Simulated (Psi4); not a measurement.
# GeH2F2 (SMILES [F][GeH2][F]) at r2SCAN/cc-pVDZ, part 2 of 2

Psi4 1.11. The steps go on from the part before.

### Step 3. The triplet at the same level

The input, f2geh2.xyz:

```xyz
5
F2GeH2
F     -0.572600     0.228500     1.525800
Ge     0.103000    -0.071300    -0.032200
F     -0.974500     0.694200    -1.139700
H      0.047300    -1.576200    -0.286700
H      1.446600     0.651000    -0.108600
```

The input, calc.py:

```python
import psi4

psi4.set_memory(1600000000)
psi4.set_num_threads(1)
psi4.set_output_file('run.log', False)

with open('f2geh2.xyz') as f:
    atoms = ''.join(f.readlines()[2:])
mol = psi4.geometry('0 3\n' + atoms + 'symmetry c1\nno_reorient\nno_com')

options = {'basis': 'cc-pVDZ', 'reference': 'uks', 'puream': True, 'e_convergence': 1e-09, 'd_convergence': 1e-08, 'scf_type': 'pk', 'dft_radial_points': 99, 'dft_spherical_points': 590, 'maxiter': 200}
psi4.set_options(options)

e, wfn = psi4.gradient('R2SCAN', return_wfn=True)
psi4.oeprop(wfn, 'QUADRUPOLE', 'MAYER_INDICES', 'DIPOLE')
print('gradient / Eh bohr^-1')
print(e.np.round(6))
print(f'energy = {wfn.energy():.10f} Eh')
for k, v in sorted(psi4.core.scalar_variables().items()):
    print(f'{k:45s} {v:18.10f}')
```

Run with:

```bash
$ python calc.py
```

run.log:

```text
[ 0.03252411 -0.01975317 -0.00837998]
 [ 0.03391738 -0.02415639  0.03566287]
 [ 0.00347144  0.10172803  0.01725802]
 [-0.09097473 -0.04857328  0.00524163]]

    h
    h
    h

    -----------------------------------------------------------------------

    Memory:     1.5 GiB
    Threads:    1
                ecpint, einsums, f̶o̶r̶t̶e̶, gauxc, gcp, g̶d̶m̶a̶, geometric, g̶p̶u̶_̶d̶f̶c̶c̶,
                i̶n̶t̶e̶g̶r̶a̶t̶o̶r̶x̶x̶, i̶p̶i̶, libefp, m̶d̶i̶, m̶p̶2̶d̶, m̶r̶c̶c̶, ooo,
                o̶p̶e̶n̶f̶e̶r̶m̶i̶o̶n̶p̶s̶i̶4̶, pcmsolver, p̶s̶i̶4̶f̶o̶c̶k̶c̶i̶, p̶s̶i̶x̶a̶s̶,
                p̶y̶e̶i̶n̶s̶u̶m̶s̶, r̶e̶s̶p̶, s̶i̶m̶i̶n̶t̶, s̶n̶s̶m̶p̶2̶,
                v̶2̶r̶d̶m̶_̶c̶a̶s̶s̶c̶f̶

gradient() will perform analytic gradient computation.

   => Loading Basis Set <=

    Name: CC-PVDZ
    Role: ORBITAL
    Keyword: BASIS

         ---------------------------------------------------------
                                   SCF
                              UKS Reference
                        1 Threads,   1525 MiB Core
         ---------------------------------------------------------

  ==> Geometry <==

    Molecular point group: c1
    Full point group: C1

    Geometry (in Angstrom), charge = 0, multiplicity = 3:

       Center              X                  Y                   Z               Mass
    ------------   -----------------  -----------------  -----------------  -----------------
         F           -0.572600000000     0.228500000000     1.525800000000    18.998403162730
         GE           0.103000000000    -0.071300000000    -0.032200000000    73.921177761000
         F           -0.974500000000     0.694200000000    -1.139700000000    18.998403162730
         H            0.047300000000    -1.576200000000    -0.286700000000     1.007825032230
         H            1.446600000000     0.651000000000    -0.108600000000     1.007825032230

  Running in c1 symmetry.

  Rotational constants: A =      0.43660  B =      0.22599  C =      0.15875 [cm^-1]
  Rotational constants: A =  13088.83981  B =   6774.92544  C =   4759.15808 [MHz]
  Nuclear repulsion =  222.041292592456301

  Charge       = 0
  Multiplicity = 3
  Electrons    = 52
  Nalpha       = 27
  Nbeta        = 25

  ==> Algorithm <==

  SCF Algorithm Type is PK.
  DIIS enabled.
  MOM disabled.
  Fractional occupation disabled.
  Guess Type is SAD.
  Energy threshold   = 1.00e-09
  Density threshold  = 1.00e-08
  Integral threshold = 1.00e-12

  ==> Primary Basis <==

  Basis Set: CC-PVDZ
    Blend: CC-PVDZ
    Number of shells: 29
    Number of basis functions: 65
    Number of Cartesian functions: 69
    Spherical Harmonics?: true
    Max angular momentum: 2

  ==> DFT Potential <==

   => LibXC <=

    Version 7.1.2

   => Composite Functional: R2SCAN <=

    r2SCAN Meta-GGA XC Functional  (0.1021/acs.jpclett.0c02405)

    Deriv               =              1
    GGA                 =           TRUE
    Meta                =           TRUE

    Exchange Hybrid     =          FALSE
    MP2 Hybrid          =          FALSE

   => Exchange Functionals <=

    1.0000   XC_MGGA_X_R2SCAN

   => Correlation Functionals <=

    1.0000   XC_MGGA_C_R2SCAN

   => LibXC Density Thresholds  <==

    XC_MGGA_C_R2SCAN:  1.00E-15
    XC_MGGA_X_R2SCAN:  1.00E-11

   => Molecular Quadrature <=

    Radial Scheme          =       TREUTLER
    Pruning Scheme         =           NONE
    Nuclear Scheme         =       TREUTLER

    Blocking Scheme        =         OCTREE
    BS radius alpha        =              1
    Pruning alpha          =              1
    Radial Points          =             99
    Spherical Points       =            590
    Total Points           =         279666
    Total Blocks           =           2082
    Max Points             =            256
    Max Functions          =             65
    Weights Tolerance      =       1.00E-15

  ==> Integral Setup <==

  Using in-core PK algorithm.
   Calculation information:
      Number of atoms:                   5
      Number of AO shells:              29
      Number of primitives:            144
      Number of atomic orbitals:        69
      Number of basis functions:        65

      Integral cutoff                 1.00e-12
      Number of threads:                 1

  Performing in-core PK
  Using 4603170 doubles for integral storage.
  We computed 93439 shell quartets total.
  Whereas there are 94830 unique shell quartets.

  ==> DiskJK: Disk-Based J/K Matrices <==

    J tasked:                  Yes
    K tasked:                   No
    wK tasked:                  No
    Memory [MiB]:              136
    Schwarz Cutoff:          1E-12

  Cached 50.0% of DFT collocation blocks in 0.526 [GiB].

  Minimum eigenvalue in the overlap matrix is 2.7067878692E-02.
  Reciprocal condition number of the overlap matrix is 8.0390307703E-03.
    Using symmetric orthogonalization.

  ==> Pre-Iterations <==

  SCF Guess: Superposition of Atomic Densities via on-the-fly atomic UHF (no occupation information).

   -------------------------
    Irrep   Nso     Nmo
   -------------------------
     A         65      65
   -------------------------
    Total      65      65
   -------------------------

  ==> Iterations <==

                        Total Energy        Delta E     RMS |[F,P]|

   @UKS iter SAD: -2274.32259041184579   -2.27432e+03   0.00000e+00
   @UKS iter   1: -2276.91866366137720   -2.59607e+00   1.71284e-02 DIIS/ADIIS
   @UKS iter   2: -2276.93043533746277   -1.17717e-02   2.13871e-02 DIIS/ADIIS
   @UKS iter   3: -2277.52601729871049   -5.95582e-01   3.40029e-03 DIIS/ADIIS
   @UKS iter   4: -2277.48329928753492    4.27180e-02   5.57009e-03 DIIS/ADIIS
   @UKS iter   5: -2277.54833428202846   -6.50350e-02   4.33200e-04 DIIS/ADIIS
   @UKS iter   6: -2277.54900306695708   -6.68785e-04   2.48261e-04 DIIS/ADIIS
   @UKS iter   7: -2277.54909826464791   -9.51977e-05   3.15686e-04 DIIS/ADIIS
   @UKS iter   8: -2277.54928851666864   -1.90252e-04   1.03047e-04 DIIS/ADIIS
   @UKS iter   9: -2277.54933896191051   -5.04452e-05   2.65326e-05 DIIS
   @UKS iter  10: -2277.54934486246839   -5.90056e-06   1.93669e-05 DIIS
   @UKS iter  11: -2277.54934616665923   -1.30419e-06   6.64504e-06 DIIS
   @UKS iter  12: -2277.54934627978491   -1.13126e-07   3.20183e-06 DIIS
   @UKS iter  13: -2277.54934632235063   -4.25657e-08   2.80820e-07 DIIS
   @UKS iter  14: -2277.54934632288177   -5.31145e-10   1.66523e-07 DIIS
   @UKS iter  15: -2277.54934632305140   -1.69621e-10   8.97301e-08 DIIS
   @UKS iter  16: -2277.54934632327104   -2.19643e-10   1.63939e-07 DIIS
   @UKS iter  17: -2277.54934632348613   -2.15095e-10   1.38227e-07 DIIS
   @UKS iter  18: -2277.54934632420873   -7.22594e-10   5.28059e-08 DIIS
   @UKS iter  19: -2277.54934632429149   -8.27640e-11   6.48845e-09 DIIS
  Energy and wave function converged.

  ==> Post-Iterations <==

   Electrons on quadrature grid:
      Nalpha   =   26.9999976965 ; deviation = -2.303e-06
      Nbeta    =   24.9999979388 ; deviation = -2.061e-06
      Ntotal   =   51.9999956354 ; deviation = -4.365e-06

   @Spin Contamination Metric:   7.349994522E-03
   @S^2 Expected:                2.000000000E+00
   @S^2 Observed:                2.007349995E+00
   @S   Expected:                1.000000000E+00
   @S   Observed:                1.000000000E+00

    Orbital Energies [Eh]
    ---------------------

    Alpha Occupied:

       1A   -398.246868     2A    -49.686345     3A    -44.177679
       4A    -44.176652     5A    -44.176340     6A    -24.511526
       7A    -24.511515     8A     -6.237239     9A     -4.389592
      10A     -4.387462    11A     -4.386855    12A     -1.224018
      13A     -1.215521    14A     -1.200020    15A     -1.197372
      16A     -1.195266    17A     -1.140838    18A     -1.114239
      19A     -0.583789    20A     -0.453580    21A     -0.440343
      22A     -0.439938    23A     -0.394025    24A     -0.381791
      25A     -0.372932    26A     -0.370786    27A     -0.053581

    Alpha Virtual:

      28A     -0.028591    29A     -0.010576    30A      0.067227
      31A      0.211791    32A      0.215246    33A      0.300400
      34A      0.309742    35A      0.347737    36A      0.404318
      37A      0.412828    38A      0.416438    39A      0.615372
      40A      0.725372    41A      0.734280    42A      1.126991
      43A      1.152475    44A      1.154127    45A      1.227013
      46A      1.263674    47A      1.285518    48A      1.316660
      49A      1.399945    50A      1.477020    51A      1.497172
      52A      1.739265    53A      1.872066    54A      2.123131
      55A      2.200222    56A      3.520958    57A      3.529400
      58A      3.535706    59A      3.536510    60A      3.548568
      61A      3.584435    62A      3.599466    63A      3.651554
      64A      3.729116    65A      3.753841

    Beta Occupied:

       1A   -398.245654     2A    -49.685456     3A    -44.175920
       4A    -44.175704     5A    -44.175692     6A    -24.503086
       7A    -24.503072     8A     -6.234790     9A     -4.386433
      10A     -4.385011    11A     -4.384036    12A     -1.217273
      13A     -1.208361    14A     -1.193722    15A     -1.192325
      16A     -1.190618    17A     -1.125936    18A     -1.099775
      19A     -0.548184    20A     -0.427398    21A     -0.413576
      22A     -0.408146    23A     -0.366424    24A     -0.364776
      25A     -0.359223

    Beta Virtual:

      26A     -0.294622    27A     -0.001755    28A      0.004798
      29A      0.054532    30A      0.126359    31A      0.257050
      32A      0.265596    33A      0.332366    34A      0.341290
      35A      0.374085    36A      0.427983    37A      0.489175
      38A      0.526011    39A      0.633809    40A      0.808129
      41A      0.849326    42A      1.172071    43A      1.179611
      44A      1.237139    45A      1.240325    46A      1.275943
      47A      1.304764    48A      1.454285    49A      1.496435
      50A      1.634811    51A      1.635056    52A      1.901127
      53A      2.041260    54A      2.147421    55A      2.221576
      56A      3.536106    57A      3.552034    58A      3.559313
      59A      3.559341    60A      3.567910    61A      3.612548
      62A      3.629088    63A      3.666479    64A      3.753532
      65A      3.772361

    Final Occupation by Irrep:
              A
    DOCC [    25 ]
    SOCC [     2 ]
    NA   [    27 ]
    NB   [    25 ]

  @UKS Final Energy: -2277.54934632429149

   => Energetics <=

    Nuclear Repulsion Energy =            222.0412925924563012
    One-Electron Energy =               -3615.7737899836793076
    Two-Electron Energy =                1216.8399612739608528
    DFT Exchange-Correlation Energy =    -100.6568102070291388
    Empirical Dispersion Energy =           0.0000000000000000
    VV10 Nonlocal Energy =                  0.0000000000000000
    Total Energy =                      -2277.5493463242914913

  UHF NO Occupations:
  HONO-2 :   25  A 1.9979516
  HONO-1 :   26  A 1.0000000
  HONO-0 :   27  A 1.0000000
  LUNO+0 :   28  A 0.0020484
  LUNO+1 :   29  A 0.0013061
  LUNO+2 :   30  A 0.0001161
  LUNO+3 :   31  A 0.0000595

Computation Completed

Properties will be evaluated at   0.000000,   0.000000,   0.000000 [a0]

Properties computed using the SCF density matrix

 Multipole Moments:

 ------------------------------------------------------------------------------------
     Multipole            Electronic (a.u.)      Nuclear  (a.u.)        Total (a.u.)
 ------------------------------------------------------------------------------------

 L = 1.  Multiply by 2.5417464519 to convert [e a0] to [Debye]
 Dipole X            :         17.7778453          -17.2607584            0.5170869
 Dipole Y            :         -9.9472156            9.6328789           -0.3143367
 Dipole Z            :         -4.0054340            3.8724268           -0.1330072
 Magnitude           :                                                    0.6195783

 ------------------------------------------------------------------------------------

	total time  =         35 seconds =       0.58 minutes

         ------------------------------------------------------------
                                   SCF GRAD
         ------------------------------------------------------------

  ==> Geometry <==

    Molecular point group: c1
    Full point group: C1

    Geometry (in Angstrom), charge = 0, multiplicity = 3:

       Center              X                  Y                   Z               Mass
    ------------   -----------------  -----------------  -----------------  -----------------
         F           -0.572600000000     0.228500000000     1.525800000000    18.998403162730
         GE           0.103000000000    -0.071300000000    -0.032200000000    73.921177761000
         F           -0.974500000000     0.694200000000    -1.139700000000    18.998403162730
         H            0.047300000000    -1.576200000000    -0.286700000000     1.007825032230
         H            1.446600000000     0.651000000000    -0.108600000000     1.007825032230

  Nuclear repulsion =  222.041292592456301

  ==> Basis Set <==

  Basis Set: CC-PVDZ
    Blend: CC-PVDZ
    Number of shells: 29
    Number of basis functions: 65
    Number of Cartesian functions: 69
    Spherical Harmonics?: true
    Max angular momentum: 2

  ==> DirectJKGrad: Integral-Direct SCF Gradients <==

    Gradient:                    1
    J tasked:                  Yes
    K tasked:                   No
    wK tasked:                  No
    Integrals threads:           1
    Schwarz Cutoff:          1E-12

  ==> DFT Potential <==

   => LibXC <=

    Version 7.1.2

   => Composite Functional: R2SCAN <=

    r2SCAN Meta-GGA XC Functional  (0.1021/acs.jpclett.0c02405)

    Deriv               =              1
    GGA                 =           TRUE
    Meta                =           TRUE

    Exchange Hybrid     =          FALSE
    MP2 Hybrid          =          FALSE

   => Exchange Functionals <=

    1.0000   XC_MGGA_X_R2SCAN

   => Correlation Functionals <=

    1.0000   XC_MGGA_C_R2SCAN

   => LibXC Density Thresholds  <==

    XC_MGGA_C_R2SCAN:  1.00E-15
    XC_MGGA_X_R2SCAN:  1.00E-11

   => Molecular Quadrature <=

    Radial Scheme          =       TREUTLER
    Pruning Scheme         =           NONE
    Nuclear Scheme         =       TREUTLER

    Blocking Scheme        =         OCTREE
    BS radius alpha        =              1
    Pruning alpha          =              1
    Radial Points          =             99
    Spherical Points       =            590
    Total Points           =         279666
    Total Blocks           =           2082
    Max Points             =            256
    Max Functions          =             65
    Weights Tolerance      =       1.00E-15

  -Total Gradient:
     Atom            X                  Y                   Z
    ------   -----------------  -----------------  -----------------
       1        0.021040167538    -0.009231857460    -0.049776600196
       2        0.032524105515    -0.019753174813    -0.008379984542
       3        0.033917378859    -0.024156385089     0.035662870586
       4        0.003471440297     0.101728031264     0.017258021991
       5       -0.090974732207    -0.048573278984     0.005241631789

	total time  =         18 seconds =       0.30 minutes

Properties will be evaluated at   0.000000,   0.000000,   0.000000 [a0]
OEProp: No title given, name of density matrix used for the following properties is 'SCF alpha density'

 Multipole Moments:

 ------------------------------------------------------------------------------------
     Multipole            Electronic (a.u.)      Nuclear  (a.u.)        Total (a.u.)
 ------------------------------------------------------------------------------------

 L = 1.  Multiply by 2.5417464519 to convert [e a0] to [Debye]
 Dipole X            :         17.7778453          -17.2607584            0.5170869
 Dipole Y            :         -9.9472156            9.6328789           -0.3143367
 Dipole Z            :         -4.0054340            3.8724268           -0.1330072
 Magnitude           :                                                    0.6195783

 L = 2.  Multiply by 1.3450342976 to convert [e a0^2] to [Debye ang]
 Quadrupole XX       :        -71.5873277           49.7523107          -21.8350170
 Quadrupole XY       :         23.8233346          -23.6899279            0.1334067
 Quadrupole XZ       :         -6.7946412            6.6274973           -0.1671439
 Quadrupole YY       :        -49.8576943           28.1329149          -21.7247795
 Quadrupole YZ       :         12.8168673          -12.5992327            0.2176346
 Quadrupole ZZ       :       -140.0306051          117.0238134          -23.0067917
 Traceless XX        :         15.5712147          -15.2173690            0.3538457
 Traceless YY        :         37.3008480          -36.8367648            0.4640833
 Traceless ZZ        :        -52.8720627           52.0541337           -0.8179290

 ------------------------------------------------------------------------------------

  Mayer Bond Indices:

  Total Bond Index:
  Irrep: 1 Size: 5 x 5

                 1                   2                   3                   4                   5

    1     0.00000000000000     1.00538689120483     0.06739590054393     0.03525760070908     0.03525881036430
    2     1.00538689120483     0.00000000000000     1.00542785893311     0.28998131665325     0.28967044583282
    3     0.06739590054393     1.00542785893311     0.00000000000000     0.03524166558045     0.03524209062302
    4     0.03525760070908     0.28998131665325     0.03524166558045     0.00000000000000     0.09013192596291
    5     0.03525881036430     0.28967044583282     0.03524209062302     0.09013192596291     0.00000000000000

  Alpha Contribution:
  Irrep: 1 Size: 5 x 5

                 1                   2                   3                   4                   5

    1     0.00000000000000     0.39261506901837     0.00560217427258     0.00843193049051     0.00843096368619
    2     0.39261506901837     0.00000000000000     0.39268338691693     0.05532743194026     0.05514457065525
    3     0.00560217427258     0.39268338691693     0.00000000000000     0.00842972387406     0.00842915658188
    4     0.00843193049051     0.05532743194026     0.00842972387406     0.00000000000000     0.05769663462350
    5     0.00843096368619     0.05514457065525     0.00842915658188     0.05769663462350     0.00000000000000

  Beta Contribution:
  Irrep: 1 Size: 5 x 5

                 1                   2                   3                   4                   5

    1     0.00000000000000     0.61277182218646     0.06179372627136     0.02682567021857     0.02682784667811
    2     0.61277182218646     0.00000000000000     0.61274447201617     0.23465388471299     0.23452587517758
    3     0.06179372627136     0.61274447201617     0.00000000000000     0.02681194170640     0.02681293404114
    4     0.02682567021857     0.23465388471299     0.02681194170640     0.00000000000000     0.03243529133941
    5     0.02682784667811     0.23452587517758     0.02681293404114     0.03243529133941     0.00000000000000

  Atomic Valences:

 #  #
 Irrep: 1
      1:    1.143299202822144
      2:    2.590466512624014
      3:    1.143307515680517
      4:    0.450612508905699
      5:    0.450303272783055
```

The script printed:

```text
gradient / Eh bohr^-1
[[ 0.02104  -0.009232 -0.049777]
 [ 0.032524 -0.019753 -0.00838 ]
 [ 0.033917 -0.024156  0.035663]
 [ 0.003471  0.101728  0.017258]
 [-0.090975 -0.048573  0.005242]]
energy = -2277.5493463243 Eh
CURRENT ENERGY                                  -2277.5493463243
CURRENT REFERENCE ENERGY                        -2277.5493463243
DD SOLVATION ENERGY                                 0.0000000000
DFT FUNCTIONAL TOTAL ENERGY                     -2277.5493463243
DFT TOTAL ENERGY                                -2277.5493463243
DFT VV10 ENERGY                                     0.0000000000
DFT XC ENERGY                                    -100.6568102070
GRID ELECTRONS ALPHA                               26.9999976965
GRID ELECTRONS BETA                                24.9999979388
GRID ELECTRONS TOTAL                               51.9999956354
NUCLEAR REPULSION ENERGY                          222.0412925925
ONE-ELECTRON ENERGY                             -3615.7737899837
PCM POLARIZATION ENERGY                             0.0000000000
PE ENERGY                                           0.0000000000
SCF ITERATION ENERGY                            -2277.5493463243
SCF ITERATIONS                                     19.0000000000
SCF TOTAL ENERGY                                -2277.5493463243
TWO-ELECTRON ENERGY                              1216.8399612740
XC GRID RADIAL POINTS                              99.0000000000
XC GRID SPHERICAL POINTS                          590.0000000000
XC GRID TOTAL POINTS                           279666.0000000000
```

Run time: 54 s. Hardware: 1 thread of Intel Xeon Platinum 8559C (Emerald Rapids), shared host; peak memory 0.99 GiB.

### Step 4. Outcome

What follows sums up all 2 parts.

At r2SCAN/cc-pVDZ:

| quantity | value |
| --- | --- |
| singlet: total energy | -2277.82926 Eh |
| singlet: dipole moment | 2.48 D |
| singlet: HOMO energy | -8.65 eV |
| singlet: LUMO energy | -0.15 eV |
| singlet: HOMO–LUMO gap | 8.50 eV |
| singlet: largest force on an atom | 0.810 eV/Å |
| triplet: total energy | -2277.54935 Eh |
| triplet: dipole moment | 1.57 D |
| triplet: HOMO energy (highest over α and β) | -1.46 eV |
| triplet: ⟨S²⟩ | 2.007 |
| triplet: largest force on an atom | 5.310 eV/Å |
| vertical energy of the triplet above the singlet | 7.617 eV |

What this shows: At this shape the triplet lies 7.62 eV (735 kJ/mol) above the singlet. The largest force (singlet) is 0.81 eV/Å: the shape isn't a stationary point for this species at this level.
